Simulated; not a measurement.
Write a Python script for the Python package of the program (0.2.0) that makes energies of removing a hydrogen of C₄H₆S, SMILES C=C1CCS1. Settings (for the species named): CAM-B3LYP, def2-SVPD basis, multiplicity 1.

```xyz
11

C    -0.6447    1.6931   -0.5071
C    -0.0113    0.6811   -0.0751
C     0.0422   -0.7553   -0.5460
C     0.5652   -1.1099    0.8990
S     1.1360    0.5485    1.2014
H    -0.5891    2.7228   -0.0437
H    -1.3360    1.6446   -1.3616
H    -0.8210   -1.2130   -0.8591
H     0.8394   -0.9518   -1.2521
H     1.2398   -1.9183    0.9868
H    -0.3551   -1.3988    1.5781
```

`run_bde.py`:
```python
# -*- coding: utf-8 -*-
"""X-H bond energies of C4H6S without relaxation."""

import dft as az


def energy_of(molecule, charge=0, unpaired=0):
    calc = molecule.calculation().basis(gaussian="def2-SVPD").functional("CAM-B3LYP")
    if charge:
        calc = calc.charge(charge)
    if unpaired:
        calc = calc.spin("collinear", total=unpaired)
    return calc.run(threads=1).report["free_energy_ev"]

def without(molecule, index):
    rest = az.Crystal.molecule()
    for i, site in enumerate(molecule.cartesian_sites):
        if i != index:
            rest = rest.atom(site.symbol, site.position_ang)
    return rest

geometry_ang = [
    ("C", (-0.6447, 1.6931, -0.5071)),
    ("C", (-0.0113, 0.6811, -0.0751)),
    ("C", (0.0422, -0.7553, -0.546)),
    ("C", (0.5652, -1.1099, 0.899)),
    ("S", (1.136, 0.5485, 1.2014)),
    ("H", (-0.5891, 2.7228, -0.0437)),
    ("H", (-1.336, 1.6446, -1.3616)),
    ("H", (-0.821, -1.213, -0.8591)),
    ("H", (0.8394, -0.9518, -1.2521)),
    ("H", (1.2398, -1.9183, 0.9868)),
    ("H", (-0.3551, -1.3988, 1.5781)),
]
system = az.Crystal.molecule()
for symbol, xyz in geometry_ang:
    system = system.atom(symbol, xyz)

whole = energy_of(system, 0)
hydrogen = energy_of(az.Crystal.molecule().atom("H", (0, 0, 0)), 0, 1)
print(f"E(molecule) = {whole:.5f} eV, E(H) = {hydrogen:.5f} eV")
for index in [6, 8, 10]:
    radical = energy_of(without(system, index), 0, 1)
    print(f"H{index}: homolysis {96.485332 * (radical + hydrogen - whole):.1f} kJ/mol")
    anion = energy_of(without(system, index), -1)
    print(f"H{index}: loss of a proton {96.485332 * (anion - whole):.1f} kJ/mol")
```

```console
$ python run_bde.py
E(molecule) = -15070.86050 eV, E(H) = -13.54842 eV
H6: homolysis 495.9 kJ/mol
H6: loss of a proton 1705.9 kJ/mol
H8: homolysis 457.1 kJ/mol
H8: loss of a proton 1670.1 kJ/mol
H10: homolysis 426.7 kJ/mol
H10: loss of a proton 1719.3 kJ/mol
```

Total energies depend on the basis set; only differences at equal settings carry meaning. The geometry is a force-field or estimated start, not a minimum of this method, and the basis set is short of its limit. All parts are taken at fixed geometry, without zero-point energy. Timing: 30 s on 1 thread of AMD EPYC 9R45 96-Core Processor (Zen 5), on a shared host, peak memory 0.57 GiB.
